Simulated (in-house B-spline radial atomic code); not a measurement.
# Mt⁹⁹⁺: starting-point dependence of G0W0 and RPA

Aim: see how far the highest quasi-particle level and the RPA correlation energy of Mt⁹⁹⁺ depend on the orbitals that they are built on.

Method: RPA, second order, AC-SOSEX and G0W0 (contour deformation) on a non-relativistic mean field, all electrons; no spin-orbit coupling, Breit or QED terms. Code: an in-house B-spline radial atomic code, version 1.

### Step 1. The atom as given

```
element       : meitnerium (Z = 109)
charge        : +99
electrons     : 10
configuration : [He] 2s2 2p6
Hamiltonian   : non-relativistic, point nucleus
starts        : Hartree-Fock, PBE, r2SCAN0, BLYP, exchange-only LDA
```

Outer shells as boxes (Hund's rule):

Mt99+
```
[He] core
2s [↑↓]
2p [↑↓][↑↓][↑↓]
```

### Step 2. Hartree-Fock start

Settings of the run:

```ini
Z = 109
electrons = 10.0
configuration = [He] 2s2 2p6
hamiltonian = nr
method = hf
lmax = 9
spin_polarised = False
box_radius = 1.26
intervals = 46
```

On the command line:

```console
> python run_gw.py task.json out
```

The settings of every run stand in task.json; they run in order.

The program writes no log. Results of the run, from its result record (rounded, main fields):

```text
{
  "status": "converged",
  "energies [hartree]": {
    "mean_field": -22821.51144,
    "exx_total": -22821.51144,
    "exchange": -185.3660766,
    "rpa": -0.64326947,
    "rpa_summed": -0.63990743,
    "direct_second_order": -0.6492121,
    "second_order_exchange": 0.22590923,
    "sosex": 0.22449289
  },
  "rpa_by_multipole [hartree]": [-0.150619, -0.290813, -0.100635, -0.0587494, -0.020635, -0.00913461, -0.00464389, -0.00259558, -0.00155419, -0.000441537, -8.62465e-05],
  "polarisability [bohr^3: independent particles, RPA]": [1.06855e-05, 1.04862e-05],
  "gap [hartree]": 742.7377,
  "levels [hartree]": [
    {"name": "2p", "occ": 1, "e": -1311.202, "sx": -27.54528, "vxc": -27.54528, "sc": 0.06371295, "z": 0.9997469, "qp": -1311.139, "tail": -0.0008109821},
    {"name": "2s", "occ": 1, "e": -1332.434, "sx": -27.56842, "vxc": -27.56842, "sc": 0.1210769, "z": 0.9997579, "qp": -1332.314, "tail": -0.0007452049},
    {"name": "1s", "occ": 1, "e": -5682.264, "sx": -75.1618, "vxc": -75.1618, "sc": 0.8186506, "z": 0.9988801, "qp": -5681.446, "tail": -0.000244069},
    {"name": "3s", "occ": 0, "e": -568.4642, "sx": -2.26811, "vxc": -2.26811, "sc": -0.03669026, "z": 0.9999545, "qp": -568.5011, "tail": -0.0001472599}
  ]
}
```

Wall time 0.8 s (1 thread of Arm Neoverse N1, shared host); peak memory 0.1 GiB.

In the record, exx_total is the Hartree-Fock functional on the start's orbitals, rpa_summed the RPA energy up to lmax and rpa the same with the tail beyond it, gap the smallest same-spin excitation energy of the start. For a level, e is the start's value, sx and sc the exchange and correlation self-energies, vxc the start's own term, z the quasi-particle weight, and qp = e + sx − vxc + sc + tail. Deeper levels of weight under 0.85 meet poles of the self-energy and are not shown.

Highest level 2p: -35679.62 eV in the start, -35677.91 eV after G0W0, weight 1.00.

The largest part of the RPA energy comes from multipole 1 (45 % of the sum).

### Step 3. PBE start

Changes to the settings of step 2:

```diff
@@ -4,3 +4,3 @@
 hamiltonian = nr
-method = hf
+method = pbe,pbe
 lmax = 9
```

Main fields:

```text
{
  "status": "converged",
  "energies [hartree]": {
    "mean_field": -22819.96631,
    "exx_total": -22821.50629,
    "exchange": -185.3338477,
    "rpa": -0.64978332,
    "rpa_summed": -0.64641863,
    "direct_second_order": -0.65588853,
    "second_order_exchange": 0.22805565,
    "sosex": 0.22660153
  },
  "rpa_by_multipole [hartree]": [-0.152577, -0.293934, -0.101498, -0.0591899, -0.0207247, -0.0091601, -0.00465266, -0.002599, -0.00155564, -0.000441865, -8.63085e-05],
  "polarisability [bohr^3: independent particles, RPA]": [1.08925e-05, 1.06861e-05],
  "gap [hartree]": 730.7299,
  "levels [hartree]": [
    {"name": "2p", "occ": 1, "e": -1302.249, "sx": -27.54557, "vxc": -18.58115, "sc": 0.06801168, "z": 0.9997335, "qp": -1311.146, "tail": -0.0008116253},
    {"name": "2s", "occ": 1, "e": -1321.88, "sx": -27.54095, "vxc": -16.98512, "sc": 0.1257628, "z": 0.9997447, "qp": -1332.311, "tail": -0.0007455402},
    {"name": "1s", "occ": 1, "e": -5653.354, "sx": -75.1562, "vxc": -46.23527, "sc": 0.8659346, "z": 0.9986796, "qp": -5681.409, "tail": -0.0002440804},
    {"name": "3s", "occ": 0, "e": -571.5186, "sx": -2.30771, "vxc": -5.371675, "sc": -0.03775895, "z": 0.9999521, "qp": -568.4926, "tail": -0.0001496481}
  ]
}
```

Run time: 1 s. Hardware: 1 thread of Arm Neoverse N1, shared host; peak memory 0.12 GiB.

G0W0 moves 2p down by 242 eV, to -35678.09 eV.

### Step 4. r2SCAN0 start

Changes to the settings of step 3:

```diff
@@ -4,3 +4,3 @@
 hamiltonian = nr
-method = pbe,pbe
+method = r2scan0
 lmax = 9
```

Main fields:

```text
{
  "status": "converged",
  "energies [hartree]": {
    "mean_field": -22821.87523,
    "exx_total": -22821.50991,
    "exchange": -185.3572397,
    "rpa": -0.64716998,
    "rpa_summed": -0.64381121,
    "direct_second_order": -0.65321228,
    "second_order_exchange": 0.22717171,
    "sosex": 0.22573248
  },
  "rpa_by_multipole [hartree]": [-0.151796, -0.292755, -0.101136, -0.0589948, -0.0206715, -0.00913989, -0.00464336, -0.00259414, -0.00155287, -0.000441115, -8.61534e-05],
  "polarisability [bohr^3: independent particles, RPA]": [1.08058e-05, 1.06021e-05],
  "gap [hartree]": 736.5909,
  "levels [hartree]": [
    {"name": "2p", "occ": 1, "e": -1305.34, "sx": -27.54708, "vxc": -21.68322, "sc": 0.06630955, "z": 0.9997389, "qp": -1311.139, "tail": -0.0008101655},
    {"name": "2s", "occ": 1, "e": -1325.701, "sx": -27.558, "vxc": -20.8267, "sc": 0.1240342, "z": 0.9997498, "qp": -1332.309, "tail": -0.0007442044},
    {"name": "1s", "occ": 1, "e": -5663.622, "sx": -75.15799, "vxc": -56.51807, "sc": 0.8442995, "z": 0.9987993, "qp": -5681.418, "tail": -0.0002440386},
    {"name": "3s", "occ": 0, "e": -568.7495, "sx": -2.291906, "vxc": -2.582939, "sc": -0.03725305, "z": 0.9999532, "qp": -568.4958, "tail": -0.0001482099}
  ]
}
```

Wall time 0.8 s (1 thread of Arm Neoverse N1, shared host); peak memory 0.12 GiB.

Highest level 2p: -35520.12 eV in the start, -35677.90 eV after G0W0, weight 1.00.

### Step 5. BLYP start

Changes to the settings of step 4:

```diff
@@ -4,3 +4,3 @@
 hamiltonian = nr
-method = r2scan0
+method = b88,lyp
 lmax = 9
```

Main fields:

```text
{
  "status": "converged",
  "energies [hartree]": {
    "mean_field": -22821.25983,
    "exx_total": -22821.50636,
    "exchange": -185.3402813,
    "rpa": -0.64978584,
    "rpa_summed": -0.6464211,
    "direct_second_order": -0.65589068,
    "second_order_exchange": 0.2280549,
    "sosex": 0.22660093
  },
  "rpa_by_multipole [hartree]": [-0.152576, -0.293934, -0.1015, -0.0591907, -0.020725, -0.00916025, -0.00465274, -0.00259904, -0.00155567, -0.000441875, -8.63088e-05],
  "polarisability [bohr^3: independent particles, RPA]": [1.08897e-05, 1.06834e-05],
  "gap [hartree]": 729.0585,
  "levels [hartree]": [
    {"name": "2p", "occ": 1, "e": -1302.324, "sx": -27.54704, "vxc": -18.66102, "sc": 0.06796649, "z": 0.9997336, "qp": -1311.143, "tail": -0.0008116612},
    {"name": "2s", "occ": 1, "e": -1321.926, "sx": -27.54166, "vxc": -17.03504, "sc": 0.1257173, "z": 0.9997448, "qp": -1332.308, "tail": -0.0007455768},
    {"name": "1s", "occ": 1, "e": -5653.658, "sx": -75.15751, "vxc": -46.54904, "sc": 0.8661818, "z": 0.9986741, "qp": -5681.4, "tail": -0.0002441411},
    {"name": "3s", "occ": 0, "e": -573.2654, "sx": -2.259283, "vxc": -7.125962, "sc": -0.03704961, "z": 0.999953, "qp": -568.4359, "tail": -0.0001464159}
  ]
}
```

Wall time 0.8 s (1 thread of Arm Neoverse N1, shared host); peak memory 0.12 GiB.

G0W0 moves 2p down by 240 eV, to -35678.01 eV.

### Step 6. Exchange-only LDA start

Changes to the settings of step 5:

```diff
@@ -4,3 +4,3 @@
 hamiltonian = nr
-method = b88,lyp
+method = lda,
 lmax = 9
```

Main fields:

```text
{
  "status": "converged",
  "energies [hartree]": {
    "mean_field": -22806.59037,
    "exx_total": -22821.50226,
    "exchange": -185.2859795,
    "rpa": -0.64982919,
    "rpa_summed": -0.64646468,
    "direct_second_order": -0.65593674,
    "second_order_exchange": 0.2280587,
    "sosex": 0.22660416
  },
  "rpa_by_multipole [hartree]": [-0.15262, -0.293943, -0.101499, -0.0591858, -0.0207234, -0.00915955, -0.00465239, -0.00259885, -0.00155556, -0.000441856, -8.62998e-05],
  "polarisability [bohr^3: independent particles, RPA]": [1.08996e-05, 1.06929e-05],
  "gap [hartree]": 730.9947,
  "levels [hartree]": [
    {"name": "2p", "occ": 1, "e": -1301.74, "sx": -27.54164, "vxc": -18.0547, "sc": 0.06814169, "z": 0.9997332, "qp": -1311.16, "tail": -0.0008115418},
    {"name": "2s", "occ": 1, "e": -1321.149, "sx": -27.53024, "vxc": -16.2355, "sc": 0.1258098, "z": 0.9997445, "qp": -1332.318, "tail": -0.0007454301},
    {"name": "1s", "occ": 1, "e": -5650.367, "sx": -75.13081, "vxc": -43.18312, "sc": 0.8688276, "z": 0.9986698, "qp": -5681.446, "tail": -0.0002440527},
    {"name": "3s", "occ": 0, "e": -570.7453, "sx": -2.307624, "vxc": -4.59421, "sc": -0.03773137, "z": 0.9999521, "qp": -568.4966, "tail": -0.000149631}
  ]
}
```

Run time: 0.7 s. Hardware: 1 thread of Arm Neoverse N1, shared host; peak memory 0.12 GiB.

The 2p level moves from -35422.15 to -35678.47 eV (weight 1.00).

### Step 7. Comparison

```
            start  level  mean field (eV)  G0W0 (eV)  weight  RPA (hartree)  RPA+SOSEX (hartree)  α, direct RPA (bohr³)   time  miss (eV)
     Hartree-Fock     2p        -35679.62  -35677.91   1.000       -0.64327             -0.41878              1.049e-05  0.8 s      -1022
              PBE     2p        -35435.99  -35678.09   1.000       -0.64978             -0.42318              1.069e-05    1 s      -1022
          r2SCAN0     2p        -35520.12  -35677.90   1.000       -0.64717             -0.42144              1.060e-05  0.8 s      -1022
             BLYP     2p        -35438.04  -35678.01   1.000       -0.64979             -0.42318              1.068e-05  0.8 s      -1022
exchange-only LDA     2p        -35422.15  -35678.47   1.000       -0.64983             -0.42323              1.069e-05  0.7 s      -1022
```

The miss is the G0W0 removal energy (the level with its sign changed) less the tabulated theoretical ionisation energy, 36700 ± 500 eV. Times are single runs on a shared host.

### Step 8. Outcome

```
                                          quantity                                                               value
   highest level, mean field (range over the runs)                                           -35679.62 to -35422.15 eV
         highest level, G0W0 (range over the runs)                                           -35678.47 to -35677.90 eV
                            RPA correlation energy                                          -0.6498 to -0.6433 hartree
                                         RPA+SOSEX                                          -0.4232 to -0.4188 hartree
tabulated theoretical ionisation energy (2p shell)  36700 ± 500 eV (NIST Atomic Spectra Database, ionization energies)
               G0W0 removal energy less that value                                                            -1022 eV
```

What this shows: The starts spread the highest level over 257 eV; after G0W0 0.57 eV remain, 0.22 % of that. On the semilocal starts the correction is downwards, 240 to 256 eV, since their self-interaction lifts occupied levels. RPA gives the most correlation on exchange-only LDA and the least on Hartree-Fock (1.0 % apart). All runs miss the tabulated theoretical ionisation energy, 36700 ± 500 eV, by about -1022 eV (-2.8 %), far more than they differ among themselves. Relativity is left out, and for this shell its effect can be as large as the miss, so the comparison tests the Hamiltonian as much as the method. Read as a removal energy, the bare PBE level is off by -1264 eV (-3.4 %) and the nearest bare level, Hartree-Fock's, by -1020 eV. For so heavy an element the non-relativistic levels are a model, not the real atom's.
